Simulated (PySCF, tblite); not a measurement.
# C2H14Ge2N2Si: geometry, infrared bands and NMR shifts

Aim: predict the infrared bands and NMR shifts of C2H14Ge2N2Si (`[CH3][GeH2][N]([SiH3])[CH2][GeH2][NH2]`).

Programs: tblite 0.8.0 and PySCF 2.14.0, with density-fitted response routines of our own. Each step states its level of theory. These are calculated values for one molecule in the gas phase, unless marked as measured. Atoms are numbered from 0 throughout.

## 1. Starting geometry

21 atoms, charge 0, multiplicity 1; geometry from: force field or distance geometry start.

Bonds of the start (Å): C0–Ge1 1.93, Ge1–N2 1.86, N2–Si3 1.80, N2–C4 1.45, C4–Ge5 1.93, Ge5–N6 1.86, C0–H7 1.11, C0–H8 1.10, C0–H9 1.12, Ge1–H10 1.57, Ge1–H11 1.54, Si3–H12 1.46, Si3–H13 1.48, Si3–H14 1.48, C4–H15 1.12, C4–H16 1.11, Ge5–H17 1.55, Ge5–H18 1.56, N6–H19 1.05, N6–H20 1.04.

## 2. Relaxing the molecule with GFN2-xTB

The job: settings as JSON, then the geometry in Å.

```
{"job": {"kind": "relax", "xc": "GFN2-xTB", "basis": "xTB"}, "charge": 0, "multiplicity": 1}
C     -2.842600    -1.149600    -0.390700
Ge    -0.924800    -1.094200    -0.197100
N     -0.392400     0.688800    -0.252100
Si    -1.502900     1.729100     0.709300
C      0.888400     0.754500     0.414600
Ge     2.182600    -0.360500    -0.492100
N      3.847900    -0.347900     0.337600
H     -3.165900    -0.562300    -1.277300
H     -3.214300    -2.179200    -0.354000
H     -3.263000    -0.622400     0.504000
H     -0.572400    -1.599400     1.252100
H     -0.200500    -1.905700    -1.292100
H     -2.889800     1.662600     0.257300
H     -0.996300     3.115800     0.556100
H     -1.344700     1.306000     2.119200
H      0.719400     0.335800     1.439100
H      1.188200     1.812500     0.544200
H      2.331700     0.093800    -1.971400
H      1.641900    -1.823400    -0.403700
H      4.551900    -0.207100    -0.426000
H      3.948700     0.369600     1.077200
```

Command:

```sh
OMP_NUM_THREADS=1 python probes_run.py task.json out
```

The driver reads the jobs from task.json and runs them one after another.

What it wrote:

```text
step      E/eV     max force
  0    -620.93978    1.488
  1    -621.10403    0.881
  2    -621.21052    0.667
  3    -621.27528    0.632
  4    -621.36619    0.619
  5    -621.40875    0.538
  6    -621.46549    0.530
  7    -621.51382    0.894
  8    -621.57612    1.034
  9    -621.62141    0.729
 10    -621.65308    0.349
 11    -621.67483    0.331
 12    -621.69423    0.444
 13    -621.71382    0.475
 14    -621.73132    0.295
 15    -621.74536    0.217
 16    -621.75673    0.257
 17    -621.76840    0.339
 18    -621.78067    0.294
 19    -621.79015    0.226
 20    -621.79614    0.189
 21    -621.80077    0.193
 22    -621.80557    0.158
 23    -621.81054    0.198
 24    -621.81488    0.172
 25    -621.81805    0.146
 26    -621.82071    0.133
 27    -621.82359    0.104
 28    -621.82648    0.131
 29    -621.82883    0.114
 30    -621.83056    0.099
 31    -621.83210    0.085
 32    -621.83384    0.107
 33    -621.83574    0.119
 34    -621.83744    0.102
 35    -621.83892    0.084
 36    -621.84060    0.099
 37    -621.84295    0.165
 38    -621.84591    0.181
 39    -621.84876    0.117
 40    -621.85109    0.119
 41    -621.85305    0.100
 42    -621.85504    0.152
 43    -621.85740    0.145
 44    -621.85986    0.108
 45    -621.86147    0.240
 46    -621.86396    0.114
 47    -621.86584    0.137
 48    -621.86797    0.088
 49    -621.86927    0.080
 50    -621.87101    0.110
 51    -621.87236    0.109
 52    -621.87425    0.085
 53    -621.87585    0.145
 54    -621.87759    0.104
 55    -621.87951    0.134
 56    -621.88184    0.111
 57    -621.88363    0.097
 58    -621.88495    0.090
 59    -621.88590    0.084
 60    -621.88718    0.080
 61    -621.88863    0.077
 62    -621.88967    0.076
 63    -621.89073    0.089
 64    -621.89170    0.091
 65    -621.89275    0.075
 66    -621.89369    0.069
 67    -621.89434    0.065
 68    -621.89468    0.089
 69    -621.89506    0.043
 70    -621.89549    0.048
 71    -621.89603    0.055
 72    -621.89632    0.036
 73    -621.89650    0.033
 74    -621.89662    0.028
 75    -621.89676    0.033
 76    -621.89691    0.039
 77    -621.89708    0.034
 78    -621.89723    0.025
 79    -621.89735    0.023
 80    -621.89745    0.023
 81    -621.89756    0.035
 82    -621.89772    0.042
 83    -621.89789    0.037
 84    -621.89803    0.025
 85    -621.89813    0.019
 86    -621.89822    0.025
 87    -621.89836    0.032
 88    -621.89855    0.039
 89    -621.89881    0.038
 90    -621.89908    0.037
 91    -621.89933    0.036
 92    -621.89952    0.031
 93    -621.89965    0.025
 94    -621.89976    0.023
 95    -621.89987    0.025
 96    -621.89998    0.025
 97    -621.90007    0.022
 98    -621.90015    0.021
 99    -621.90023    0.024
100    -621.90032    0.022
101    -621.90042    0.020
102    -621.90051    0.017
103    -621.90057    0.016
104    -621.90062    0.021
105    -621.90070    0.025
106    -621.90080    0.023
107    -621.90088    0.017
108    -621.90092    0.016
109    -621.90096    0.015
110    -621.90100    0.018
111    -621.90107    0.026
112    -621.90115    0.024
113    -621.90121    0.017
114    -621.90127    0.020
115    -621.90133    0.023
116    -621.90140    0.026
117    -621.90148    0.020
118    -621.90157    0.021
119    -621.90168    0.029
120    -621.90183    0.031
121    -621.90197    0.031
122    -621.90206    0.022
123    -621.90214    0.024
124    -621.90224    0.029
125    -621.90241    0.052
126    -621.90269    0.067
127    -621.90301    0.056
128    -621.90328    0.035
129    -621.90348    0.029
130    -621.90363    0.052
131    -621.90380    0.052
132    -621.90405    0.040
133    -621.90424    0.040
134    -621.90443    0.044
135    -621.90465    0.031
136    -621.90493    0.029
137    -621.90506    0.029
138    -621.90523    0.026
139    -621.90535    0.024
140    -621.90547    0.022
141    -621.90558    0.021
142    -621.90570    0.024
143    -621.90586    0.027
144    -621.90605    0.029
145    -621.90627    0.027
146    -621.90629    0.051
147    -621.90661    0.025
148    -621.90676    0.024
149    -621.90714    0.047
150    -621.90738    0.033
151    -621.90789    0.048
152    -621.90810    0.126
153    -621.90857    0.077
154    -621.90876    0.129
155    -621.90945    0.089
156    -621.91000    0.067
157    -621.91124    0.092
158    -621.91238    0.087
159    -621.91146    0.193
160    -621.91443    0.091
161    -621.91557    0.061
162    -621.91863    0.204
163    -621.92090    0.095
164    -621.92310    0.095
165    -621.92398    0.134
166    -621.92668    0.143
167    -621.92745    0.163
168    -621.92901    0.071
169    -621.93005    0.060
170    -621.93117    0.079
171    -621.93188    0.072
172    -621.93223    0.079
173    -621.93249    0.047
174    -621.93272    0.030
175    -621.93287    0.029
176    -621.93318    0.035
177    -621.93343    0.037
178    -621.93361    0.041
179    -621.93380    0.036
180    -621.93402    0.032
181    -621.93435    0.034
182    -621.93457    0.032
183    -621.93486    0.034
184    -621.93509    0.031
185    -621.93531    0.034
186    -621.93556    0.042
187    -621.93592    0.046
188    -621.93643    0.055
189    -621.93705    0.070
190    -621.93763    0.118
191    -621.93784    0.061
192    -621.93854    0.092
193    -621.93898    0.095
194    -621.93954    0.060
195    -621.93984    0.053
196    -621.94016    0.041
197    -621.94049    0.049
198    -621.94111    0.042
199    -621.94182    0.048
200    -621.94271    0.065
201    -621.94348    0.064
202    -621.94400    0.086
203    -621.94427    0.058
204    -621.94463    0.043
205    -621.94498    0.043
206    -621.94552    0.049
207    -621.94607    0.049
208    -621.94672    0.061
209    -621.94736    0.075
210    -621.94815    0.072
211    -621.94887    0.068
212    -621.94976    0.078
213    -621.95087    0.090
214    -621.95192    0.086
215    -621.95294    0.067
216    -621.95353    0.063
217    -621.95419    0.060
218    -621.95493    0.059
219    -621.95570    0.060
220    -621.95631    0.063
221    -621.95666    0.093
222    -621.95738    0.068
223    -621.95795    0.073
224    -621.95842    0.034
225    -621.95865    0.030
226    -621.95885    0.039
227    -621.95900    0.032
228    -621.95917    0.026
229    -621.95938    0.022
230    -621.95950    0.035
231    -621.95962    0.036
232    -621.95977    0.026
233    -621.95995    0.023
234    -621.96014    0.027
235    -621.96034    0.031
236    -621.96056    0.032
237    -621.96079    0.029
238    -621.96101    0.026
239    -621.96121    0.031
240    -621.96140    0.035
241    -621.96160    0.027
242    -621.96179    0.023
243    -621.96199    0.029
244    -621.96226    0.034
245    -621.96258    0.040
246    -621.96289    0.043
247    -621.96315    0.039
248    -621.96336    0.025
249    -621.96357    0.043
250    -621.96382    0.044
251    -621.96408    0.045
252    -621.96430    0.047
253    -621.96450    0.035
254    -621.96471    0.042
255    -621.96489    0.040
256    -621.96507    0.029
257    -621.96524    0.034
258    -621.96544    0.030
259    -621.96565    0.042
260    -621.96589    0.050
261    -621.96614    0.038
262    -621.96641    0.035
263    -621.96668    0.029
264    -621.96694    0.035
265    -621.96719    0.038
266    -621.96743    0.041
267    -621.96766    0.041
268    -621.96791    0.034
269    -621.96805    0.028
270    -621.96811    0.017
271    -621.96816    0.015
272    -621.96821    0.016
273    -621.96826    0.022
274    -621.96832    0.024
275    -621.96838    0.021
276    -621.96844    0.018
277    -621.96849    0.014
278    -621.96853    0.016
279    -621.96858    0.018
280    -621.96863    0.020
281    -621.96868    0.018
282    -621.96873    0.019
283    -621.96878    0.018
284    -621.96884    0.018
285    -621.96888    0.021
286    -621.96894    0.019
287    -621.96900    0.021
288    -621.96905    0.018
289    -621.96909    0.014
290    -621.96912    0.012
291    -621.96915    0.016
292    -621.96917    0.018
293    -621.96919    0.015
294    -621.96921    0.009
```

Wall time 5 s (1 thread of Arm Neoverse N1, shared host); peak memory 0.18 GiB.

The steps of the relaxation: (not every step is listed)

| step | energy from step 0 (eV) | largest force (eV/Å) |
| --- | --- | --- |
| 0 | 0.0000 | 1.4880 |
| 1 | -0.1642 | 0.8812 |
| 2 | -0.2707 | 0.6668 |
| 3 | -0.3355 | 0.6318 |
| 4 | -0.4264 | 0.6193 |
| 5 | -0.4690 | 0.5378 |
| 6 | -0.5257 | 0.5300 |
| 7 | -0.5740 | 0.8943 |
| 8 | -0.6363 | 1.0340 |
| 36 | -0.9008 | 0.0995 |
| 64 | -0.9519 | 0.0905 |
| 92 | -0.9597 | 0.0313 |
| 120 | -0.9620 | 0.0310 |
| 148 | -0.9670 | 0.0236 |
| 176 | -0.9934 | 0.0351 |
| 204 | -1.0048 | 0.0427 |
| 232 | -1.0200 | 0.0262 |
| 260 | -1.0261 | 0.0498 |
| 288 | -1.0293 | 0.0176 |
| 289 | -1.0293 | 0.0143 |
| 290 | -1.0293 | 0.0117 |
| 291 | -1.0294 | 0.0158 |
| 292 | -1.0294 | 0.0183 |
| 293 | -1.0294 | 0.0153 |
| 294 | -1.0294 | 0.0086 |

Close pairs (by a distance rule), those that changed most:

| bond | before (Å) | after (Å) | change (Å) |
| --- | --- | --- | --- |
| N2–Si3 | 1.800 | 1.725 | -0.075 |
| Ge1–H10 | 1.575 | 1.514 | -0.061 |
| C4–Ge5 | 1.934 | 1.990 | +0.056 |
| Ge5–H18 | 1.562 | 1.509 | -0.053 |
| Ge5–N6 | 1.861 | 1.822 | -0.038 |
| N6–H19 | 1.048 | 1.010 | -0.038 |
| C0–Ge1 | 1.928 | 1.963 | +0.034 |
| C0–H9 | 1.120 | 1.087 | -0.034 |

The final coordinates are the input of the step that follows.

[end of part 1 of 2]
